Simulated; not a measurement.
# 216-atom supercell of diamond Si with displaced atoms, part 2 of 2

PAW.

## Step 3: Single point with r²SCAN

in.yaml

```yaml
crystal:
  lattice:
    - [16.298369, 0.000000, 0.000000]
    - [0.000000, 16.298369, 0.000000]
    - [0.000000, 0.000000, 16.298369]
  atoms:
    - { symbol: Si, position: [0.003272, 0.002825, 0.000910] }
    - { symbol: Si, position: [0.999445, 0.999295, 0.332436] }
    - { symbol: Si, position: [0.996679, 0.994526, 0.668395] }
    - { symbol: Si, position: [0.999562, 0.331303, 0.998987] }
    # ... 212 atom lines left out here ...
kpoints:
  mp_grid: { grid: [1, 1, 1] }
hamiltonian:
  xc: r2scan
scf:
  occupations: { method: fermi_dirac, width: 0.01 }
output:
  forces: true
  eigenvalues: true
  populations: true
  eigenstates: { kpoints: [[0, 0, 0]], e_range: [-6.0, 6.0], localisation: true }
```

Started as:

```
dft run in.yaml --threads 4 --pin off --max-ram 38950MiB --runs-dir r --events-out ev --progress --plain --backend cuda --devices 0, --max-vram 37GiB
```

Standard output:

```text
Pseudopotentials: kind: paw
Functional definition: r2SCAN
  parameter k0 = 0.174
  parameter k1 = 0.065
  parameter a1 = 4.9479
  exchange = r2scan_x(k0 = k0, k1 = k1, a1 = a1)
  correlation = r2scan_c
Crystal: 216 atoms, lattice volume = 4329.447 Å³
Basis set: ecut = 500 eV, 110003 PW (Γ), exchange–correlation on 480×480×480 points (64 copies of the dense FFT grid, shifted against one another)
Bands: 648, of which v1, the nominal top of the filled ones, is band 432 counted from 1 (431 counted from 0)
Symmetry: 1 space group operations
Space group: P1 (ITA 1), of the structure as read, at distance tolerance 1.6e-4 Å
k-points: 1
Non-local potential: Si, projectors of the file, l = 0: 2, l = 1: 2, l = 2: 2
PAW form: soft (Blöchl's): semilocal exchange-correlation on the pseudo side does not see the compensation charge
PAW frozen core: Si, regenerated for the run's functional (the file was generated under x = pbe(κ = 0.804, μ = 0.2195149727645171), c = pbe(β = 0.06672455060314922))
PAW one-centre angular grid: Si, 302 points (default); XC on 160 Gauss nodes
Initial density: superposition of atomic densities (neutral atoms: chi_scale 0, normalization atom), corrected by the library's trained network
Initial wavefunctions: pseudopotential atomic-orbital guess
Functional: x = r2scan, c = r2scan; τ floored in thin density (d = 2e-4 eV/Å³)
SCF iter   1: F=—  HF=-138025.657571 eV  |F-HF|=—  |Δ(HF+E_count)|=         —  Δρ=3.44e-3  dr2=3.60e-1  dr2_τ=1.39e0  ethr=1.77e-3  ⟨swp⟩=6.0  Hψ=2990  notcnv=0  defer=166
preconditioner: auto → Resta (q_TF=auto, 2.086 Å⁻¹)  ε∞=4.9  [insulator: Δε(μ)=0.673 eV  Ē_g=8.389 eV  σ=0.010 eV  W_gap=1.00  n_scr=690 (ndim 8)  ℏωp=16.6 eV  f_vac=0.000  D(μ)=0.00/eV (n_scr^D=0)  ε∞_Penn≈4.9]
SCF iter   2: F=—  HF=-138027.393451 eV  |F-HF|=—  |Δ(HF+E_count)|=    1.74e0  Δρ=2.35e-3  dr2=1.65e-1  dr2_τ=7.76e-4  ethr=4.17e-5  ⟨swp⟩=2.0  Hψ=1190  notcnv=0  defer=204
SCF iter   3: F=—  HF=-138027.374580 eV  |F-HF|=—  |Δ(HF+E_count)|=   1.89e-2  Δρ=4.14e-4  dr2=6.61e-3  dr2_τ=2.13e-4  ethr=1.91e-5  ⟨swp⟩=3.0  Hψ=888  notcnv=0  defer=204
SCF iter   4: F=—  HF=-138027.374181 eV  |F-HF|=—  |Δ(HF+E_count)|=   3.99e-4  Δρ=9.76e-5  dr2=2.94e-4  dr2_τ=4.41e-6  ethr=7.65e-7  ⟨swp⟩=3.0  Hψ=876  notcnv=0  defer=204
SCF iter   5: F=—  HF=-138027.380027 eV  |F-HF|=—  |Δ(HF+E_count)|=   5.85e-3  Δρ=1.90e-5  dr2=3.62e-5  dr2_τ=2.37e-7  ethr=3.40e-8  ⟨swp⟩=2.0  Hψ=876  notcnv=0  defer=204
SCF iter   6: F=—  HF=-138027.376053 eV  |F-HF|=—  |Δ(HF+E_count)|=   3.97e-3  Δρ=4.54e-6  dr2=2.06e-6  dr2_τ=1.41e-8  ethr=4.19e-9  ⟨swp⟩=2.0  Hψ=610  notcnv=0  defer=204
SCF iter   7: F=—  HF=-138027.376054 eV  |F-HF|=—  |Δ(HF+E_count)|=   7.01e-7  Δρ=1.62e-6  dr2=3.21e-7  dr2_τ=1.82e-9  ethr=2.39e-10  ⟨swp⟩=2.0  Hψ=717  notcnv=0  defer=204
SCF iter   8: F=-138027.376054 eV  HF=-138027.376054 eV  |F-HF|=3.58e-9  |Δ(HF+E_count)|=   5.35e-8  Δρ=2.70e-7  dr2=8.01e-9  dr2_τ=9.79e-11  ethr=1.16e-11  ⟨swp⟩=15.0  Hψ=3994  notcnv=0
SCF 1 converged in 8 iterations: F = -138027.376054 eV  dr2 = 8.01e-9
NSCF: frozen V_eff on 1 k-points
SCF converged after 8 iterations
Free energy (F): -138027.376054 eV
Harris-Foulkes:  -138027.376054 eV  (|F-HF|=3.58e-9)
Internal energy: -138027.376054 eV  (E = F + TS)
E sigma→0 (E₀):  -138027.376054 eV
Fermi energy:    6.597730 eV
--- Per-component energies (eV) ---
  E_band       = 738.851768
  E_kinetic    = 8769.678870
  E_local      = -5826.322276  (includes V_loc(G=0)·N_el)
  E_nonlocal   = 5415.376599
  E_hartree    = 1632.813147
  E_xc         = -11139.023020
  E_vxc        = -10763.066401  (∫ρ·V_xc dr)
  E_paw        = -112218.870801  (= ΣΔE_a)
  E_vpaw       = -543.350785  (= ΣTr[D̂ρ^β])
  E_aug_tail   = 0.000927  (compensation charges beyond the density's cutoff)
  E_vtau       = 420.907142  (kinetic-family band-sum trace: ∫τ·v_τ [+ j·A + Jᵃ·Aᵃ] dr)
  E_ewald      = -24644.519976
  E_core_change = -16.509524  (= ΣΔE_core)
  E_smearing   = -0.000000  (= −TS)
  E_closure    = -0.000000  (closes the sum)
  Σ components = -138027.376054   (vs F -138027.376054, Δ=0.00e0)
--- Forces (eV/Å), atoms counted from 1 ---
  atom   1  Si    -1.14981886    -1.24960431    -0.30071307
  atom   2  Si     0.81758121    -0.55473238     0.32164872
  atom   3  Si     1.12097949     1.04093109    -0.51036298
  atom   4  Si     0.38106213     0.75696462     0.17553388
  atom   5  Si     1.05393590    -0.52505612     0.10019270
  atom   6  Si     0.25177759    -0.83640946    -0.43549767
  atom   7  Si     0.05671977     0.93361485    -0.81189449
  atom   8  Si     0.10401557     0.71239409     0.00542189
  atom   9  Si     0.83841616     0.33897967    -0.15335548
  atom  10  Si     0.12643024    -0.52651633     0.30967380
  atom  11  Si    -0.33402526    -0.11113504     0.57963764
  atom  12  Si     0.74150243    -0.78770369     1.70206000
  atom  13  Si    -0.08090902    -0.00642116    -0.29620810
  atom  14  Si    -1.15729827    -0.48403643     0.58652774
  atom  15  Si     0.27736171     0.27621701    -0.20345979
  atom  16  Si     0.96920425     0.39557009     0.26778619
  atom  17  Si     0.30059280     0.24512853     0.68926202
  atom  18  Si     0.09277500     0.37879824    -0.92028375
  atom  19  Si     0.17941414     1.19061674     0.78159191
  atom  20  Si    -2.11333885    -1.02351258    -1.55702988
  atom  21  Si    -0.48539115     0.67168660     0.67658686
  atom  22  Si    -1.00849634    -0.32032152    -0.44348823
  atom  23  Si     0.16654510     0.04069612     0.27080177
  atom  24  Si    -0.45689927    -0.80597928    -0.06680251
  atom  25  Si    -0.39900947     1.09215663    -0.20412472
  atom  26  Si    -0.32102279     0.74200816     1.48083322
  atom  27  Si     0.56607673     0.01626531     1.20582036
  atom  28  Si     0.40224447     0.84457207     1.22224343
  atom  29  Si     0.01738488    -0.20103466    -0.49368924
  atom  30  Si    -0.41149262    -0.02611546    -1.68629298
  atom  31  Si    -0.21572432    -0.14609033    -0.37228270
  atom  32  Si     0.12047963     0.19672227     0.69270244
  atom  33  Si    -0.27099078     0.47304973     0.47904092
  atom  34  Si    -0.02860105     0.23977240    -0.75852238
  atom  35  Si    -0.38726834    -0.47895140    -0.46336649
  atom  36  Si    -1.18224340     0.37312819    -0.58179265
  atom  37  Si    -0.99994920    -0.29578382     0.90759597
  atom  38  Si    -0.22715036     0.51330517    -0.26625637
  atom  39  Si    -0.94187677     0.98556110    -1.77358144
  atom  40  Si    -0.06587548     0.65377910    -0.95992752
  atom  41  Si     0.72206510    -0.13548834    -1.14095948
  atom  42  Si    -0.31343487    -0.74056307    -0.32262251
  atom  43  Si     0.34012965    -0.70312410    -0.83074966
  atom  44  Si    -0.11353027    -0.54940563    -0.11492063
  atom  45  Si     0.37842185     0.14837605     0.17222187
  atom  46  Si    -0.35850777     0.58164034    -1.03131543
  atom  47  Si     2.25591569     1.54014922     0.93017289
  atom  48  Si    -0.00366615     0.03706841     0.08367499
  atom  49  Si    -0.38385584     1.52633044    -0.05798766
  atom  50  Si    -0.72830844     1.86685252    -0.61317804
  atom  51  Si     0.63496869     0.43112191    -0.22961820
  atom  52  Si    -0.11387076     0.04642788     1.00859446
  atom  53  Si     0.07771394    -0.10247935     0.16962421
  atom  54  Si    -0.63316295    -0.18380164    -0.47289892
  atom  55  Si     0.66760462    -0.21636303     0.31039339
  atom  56  Si    -0.83133327    -0.37622938     0.60061421
  atom  57  Si    -0.72503518    -0.28164513    -0.10211015
  atom  58  Si     1.37869686    -1.45045316     0.46632036
  atom  59  Si     0.19169584    -0.15125295    -0.26431072
  atom  60  Si     2.00493814    -1.19928859     0.85354194
  atom  61  Si    -1.06574231    -0.42228004    -0.38028629
  atom  62  Si     0.23866314    -1.20315549     1.36627124
  atom  63  Si     1.49520258    -0.01082326    -0.29874154
  atom  64  Si     0.81575650     1.36388565    -0.98610275
  atom  65  Si     0.96345232    -0.08903712    -0.27662911
  atom  66  Si    -0.88115819    -0.56055049     0.32697340
  atom  67  Si     0.15722175     0.22096447     1.47895585
  atom  68  Si    -0.67781069    -0.41236542     0.42706278
  atom  69  Si     0.95420352     0.47917722    -0.50447627
  atom  70  Si    -0.91809394    -0.11487890    -0.58775740
  atom  71  Si     0.37186514    -0.76873960    -0.74433493
  atom  72  Si    -1.13999206    -0.43745484    -1.15492408
  atom  73  Si    -0.31044336    -0.05470171     0.42314230
  atom  74  Si    -0.43930430    -1.19180758    -0.23218201
  atom  75  Si    -0.77770593     0.86208079     0.07344660
  atom  76  Si     0.33906487    -0.18518698    -0.50138156
  atom  77  Si    -0.67094881    -1.25281761     0.17343349
  atom  78  Si    -1.41220806    -0.72949117    -0.00734150
  atom  79  Si     0.43470587    -0.64025664    -0.22528219
  atom  80  Si    -0.53618007    -0.68166431    -1.15276449
  atom  81  Si     0.32798752    -0.20265712    -0.04042739
  atom  82  Si     0.00207601    -0.54085757     0.10583144
  atom  83  Si     1.32491353     0.91904406     0.41177623
  atom  84  Si    -0.00906315     0.43556257     0.64331832
  atom  85  Si    -1.73802793     0.89512342    -0.00826512
  atom  86  Si    -0.29191624    -0.06712989     0.10843314
  atom  87  Si    -0.73325842    -0.63172620     0.82462988
  atom  88  Si     0.98572850     0.23728268     0.60789133
  atom  89  Si     0.77834188     0.69255264     0.44875391
  atom  90  Si    -0.66391167     0.64558001    -1.44295919
  atom  91  Si    -0.01552308     0.15837767     0.38688883
  atom  92  Si    -0.57686656    -0.70894433     0.13634035
  atom  93  Si     0.69665701     0.95965175     0.76939118
  atom  94  Si    -1.01768064    -0.29171379    -0.39588851
  atom  95  Si     0.22326881     0.61919883    -1.38639100
  atom  96  Si     0.61028909    -0.54407665    -0.63158688
  atom  97  Si     0.03839256     0.01833420     0.71145142
  atom  98  Si     0.29652982     0.28284535     0.22828968
  atom  99  Si     0.01564393     1.15846374     0.46451135
  atom 100  Si    -0.83777067    -0.38325419     0.33883521
  atom 101  Si    -0.76576248     0.83175388    -0.15312299
  atom 102  Si    -0.70841669     0.75561116     0.51161850
  atom 103  Si    -1.05670278    -0.11383385     1.88389328
  atom 104  Si     1.48906176    -0.60762720    -0.30038271
  atom 105  Si     0.11329573     0.40395397     1.56519064
  atom 106  Si     0.17439823     0.84221372    -0.48268004
  atom 107  Si     0.29336614     0.96117290    -0.28437352
  atom 108  Si    -1.54813876     0.77509738    -0.20998299
  atom 109  Si    -0.24273628     0.27036530    -0.04553293
  atom 110  Si     0.65570739    -0.26612613    -0.12146266
  atom 111  Si     0.70219337    -0.63180456     0.91885859
  atom 112  Si     0.21340229     0.07936642     0.38700070
  atom 113  Si    -0.14096901     0.30727158    -0.78702401
  atom 114  Si    -0.56831043    -1.14349305    -0.31662813
  atom 115  Si     0.87785241    -0.57007183    -0.27678703
  atom 116  Si     0.01943065     0.18452163    -0.47097543
  atom 117  Si     1.80522611    -0.48366234     0.13260110
  atom 118  Si     0.49049635    -0.12677745     0.21064454
  atom 119  Si     0.68551073    -0.07936317     0.17191043
  atom 120  Si     1.27721536    -0.84921551     1.35145872
  atom 121  Si     1.48084468    -0.00528921     0.12598060
  atom 122  Si    -0.27011267    -0.11377754     0.59789944
  atom 123  Si     0.08133175    -1.36082362    -0.54015695
  atom 124  Si    -1.13211589    -1.23782677    -0.44540176
  atom 125  Si    -0.38338419     1.16669514    -0.02965495
  atom 126  Si    -1.15769762     0.03663078     1.14038444
  atom 127  Si     0.15960192    -0.48441031     1.31097858
  atom 128  Si    -0.83275211    -0.31188070     0.34230111
  atom 129  Si    -0.46389387    -1.61145216     0.11342065
  atom 130  Si     0.71107257    -0.59926979     1.04727752
  atom 131  Si     0.38253391    -1.33847797     1.02104482
  atom 132  Si     0.14160634    -1.44796203    -0.44342361
  atom 133  Si    -0.16236940    -0.39062953    -1.06310283
  atom 134  Si    -1.89451130     0.55147956    -0.08554273
  atom 135  Si     0.72576858    -0.91225760    -0.60296654
  atom 136  Si     0.42201497    -0.03831735    -0.53894857
  atom 137  Si    -0.81180006     1.04107926    -1.45645858
  atom 138  Si    -1.06690114     0.02233205     0.15983872
  atom 139  Si     0.05240438    -0.10893413    -0.22077984
  atom 140  Si    -0.96547699    -0.23896048     0.82061826
  atom 141  Si    -0.07803214     0.73701061     1.08669474
  atom 142  Si     0.13362132     0.01529876    -0.79749990
  atom 143  Si    -0.22384706     0.14338080     0.97560073
  atom 144  Si    -0.61375938     0.05139342    -0.53612041
  atom 145  Si    -0.15061620     0.35075392     0.42208138
  atom 146  Si    -0.25525700    -0.51848361     0.09223238
  atom 147  Si    -0.20854712    -0.92238246    -0.55377801
  atom 148  Si    -0.92024009    -0.08744804    -0.26444672
  atom 149  Si    -0.93140067    -0.67020747     1.22152096
  atom 150  Si     1.74019476     0.39237737     0.00179193
  atom 151  Si    -0.80382086     0.76018113     1.74694399
  atom 152  Si    -0.24021148     0.54661262    -0.47738692
  atom 153  Si    -0.17899738    -0.89113118     0.37979447
  atom 154  Si    -1.41934368    -0.10231194    -0.03111382
  atom 155  Si    -0.07232872    -1.17183395     0.29442463
  atom 156  Si     0.28015662     1.02096288     0.00117558
  atom 157  Si    -1.36944075     0.05410595    -0.58519938
  atom 158  Si     0.35550816    -0.12638512    -0.39824124
  atom 159  Si    -0.35804030     0.06664137     0.55752096
  atom 160  Si    -0.54434488    -0.72711662     2.04752242
  atom 161  Si    -0.00989930     0.54882715     1.01380117
  atom 162  Si     0.10528376     0.47189234     0.97259128
  atom 163  Si     1.11952442     0.60983429    -0.54192219
  atom 164  Si     1.25976119     0.12959777     0.53106281
  atom 165  Si    -0.19902572     0.26471691     0.99080826
  atom 166  Si     0.61915995     0.65155408    -0.56448270
  atom 167  Si     0.48066940     0.04089447    -0.21136558
  atom 168  Si     0.48002579     0.37406554    -0.52402392
  atom 169  Si     1.51134399     1.00538958    -0.25954483
  atom 170  Si     1.29450767     0.08798201     0.52059244
  atom 171  Si     0.46337546    -0.90005745     0.54209935
  atom 172  Si    -0.58441076    -0.04486608    -0.44851853
  atom 173  Si    -0.86321767    -0.53895132     0.06100900
  atom 174  Si     0.05034131    -0.11057846    -0.84986229
  atom 175  Si     0.45737877    -0.32385428     1.17709475
  atom 176  Si     0.51030790     0.43179086    -0.21670702
  atom 177  Si    -0.61371195     0.94795322     0.18224836
  atom 178  Si    -0.21864187     0.79435846     0.70942419
  atom 179  Si    -0.27088564     0.36873047    -0.40301176
  atom 180  Si     0.32981230    -0.96839764     0.33427556
  atom 181  Si    -1.63615497    -1.73730588    -1.48304719
  atom 182  Si    -0.03269312     0.49676270    -0.34119263
  atom 183  Si    -0.03337224     0.40211645    -0.30735695
  atom 184  Si     0.55475866    -1.04815344     0.12708789
  atom 185  Si     2.09179246    -0.25056378    -0.31527408
  atom 186  Si    -0.57692963     0.43990052     0.83709649
  atom 187  Si     0.92326220     0.17726588    -1.60198562
  atom 188  Si    -0.79268793    -1.13377745    -0.90475231
  atom 189  Si     0.76094667     0.41696058    -0.16620112
  atom 190  Si    -0.55572256    -0.14785679    -0.75643744
  atom 191  Si    -0.37231173     0.05645828     0.55431697
  atom 192  Si     0.10254591     0.50739387    -1.12321440
  atom 193  Si    -0.26850287    -0.44875274     0.00990093
  atom 194  Si    -1.89509329     1.10701254    -1.06977289
  atom 195  Si    -1.30286449     0.46997999    -0.73748607
  atom 196  Si    -1.95277568     0.91705000    -0.79532145
  atom 197  Si    -1.24787023    -0.11740624     0.15263359
  atom 198  Si     0.92917458    -0.32768220     0.46262709
  atom 199  Si    -0.00382993     0.02738427     0.43996856
  atom 200  Si     0.84559212     0.52517000    -0.43579248
  atom 201  Si     0.50463663     0.24105983     1.05717198
  atom 202  Si     0.85997296    -0.02471722    -0.55649546
  atom 203  Si    -0.64354139    -0.10172482     0.49863284
  atom 204  Si    -0.09229804     0.61263536    -0.70301875
  atom 205  Si    -0.03339789    -0.25402192    -0.74707401
  atom 206  Si     0.40937220    -0.49416236     0.55521023
  atom 207  Si     0.75296068     0.24893664     0.18782484
  atom 208  Si     1.65002915     1.37170529     0.52231790
  atom 209  Si     0.62321784     0.18981503    -0.33667422
  atom 210  Si     0.32478170    -0.03533541    -0.36326066
  atom 211  Si     0.65114005    -0.48492273    -1.14103152
  atom 212  Si     0.15820649    -0.41485195    -0.49060892
  atom 213  Si    -0.01855125    -1.40885818    -0.54671149
  atom 214  Si     0.97785433     0.53382329    -0.23835623
  atom 215  Si     1.41907734     0.72041803    -0.31101762
  atom 216  Si     0.92311618     0.40569713    -1.17775055
  max |Σ_I F_I| component: 6.24e-6 eV/Å
--- Band table (eV) ---
  k-point 0: bands = [... 420 lower levels ..., "5.5425", "5.5550", "5.5602", "5.6003", "5.6149", "5.6325", "5.6446", "5.6655", "5.6984", "6.1180", "6.1994", "6.2532", "6.9471", "6.9526", "6.9779", "7.0012", "7.0121", "7.0218", "7.0316", "7.0563", "7.0691", "7.0756", "7.1044", "7.1147", ... 204 higher levels ...]
--- Löwdin populations: 216 sites ---
  site symbol       q [e]
     0     Si      3.9556
     1     Si      3.9601
[... 214 atoms left out ...]
  spilling = 0.010012 (of n_electrons = 864.000000)
```

It took 25 s on 1 × data-centre GPU with 4 threads, shared host; peak host memory 7.5 GiB.

Top filled level 6.253 eV, lowest empty level 6.947 eV: 0.69 eV apart at the Γ point alone.

Frontier states and how far they spread:

| level (eV) | spin | filling | atoms sharing it | main element | its share | largest atom |
| --- | --- | --- | --- | --- | --- | --- |
| -0.05 | both | 2.00 | 207.9 | Si | 1.00 | – |
| 0.00 | both | 2.00 | 206.0 | Si | 1.00 | – |
| 0.69 | both | 0.00 | 186.0 | Si | 1.00 | – |
| 0.70 | both | 0.00 | 172.7 | Si | 1.00 | – |
| 0.72 | both | 0.00 | 165.5 | Si | 1.00 | – |
| 0.75 | both | 0.00 | 192.3 | Si | 1.00 | – |
| 0.76 | both | 0.00 | 192.9 | Si | 1.00 | – |
| 0.77 | both | 0.00 | 175.3 | Si | 1.00 | – |

Root-mean-square force by element: Si 1.27 eV/Å; the largest is 2.89 eV/Å.

Against PBE, the force components have a slope of 1.032 and differ by 0.026 eV/Å rms.

## Step 4: Results

The summary covers parts 1 to 2.

| level | time | top filled to lowest empty (eV) | force change (eV/Å rms) |
| --- | --- | --- | --- |
| PBE | 17 s (GPU) | 0.51 | 0 |
| r²SCAN | 25 s (GPU) | 0.69 | 0.026 |

**What this shows.** r²SCAN forces are 3 % stiffer than those of PBE by the slope, and differ by 0.03 eV/Å rms. With one k point the spacing samples only the states that fold onto it, so it can exceed the gap over the zone.
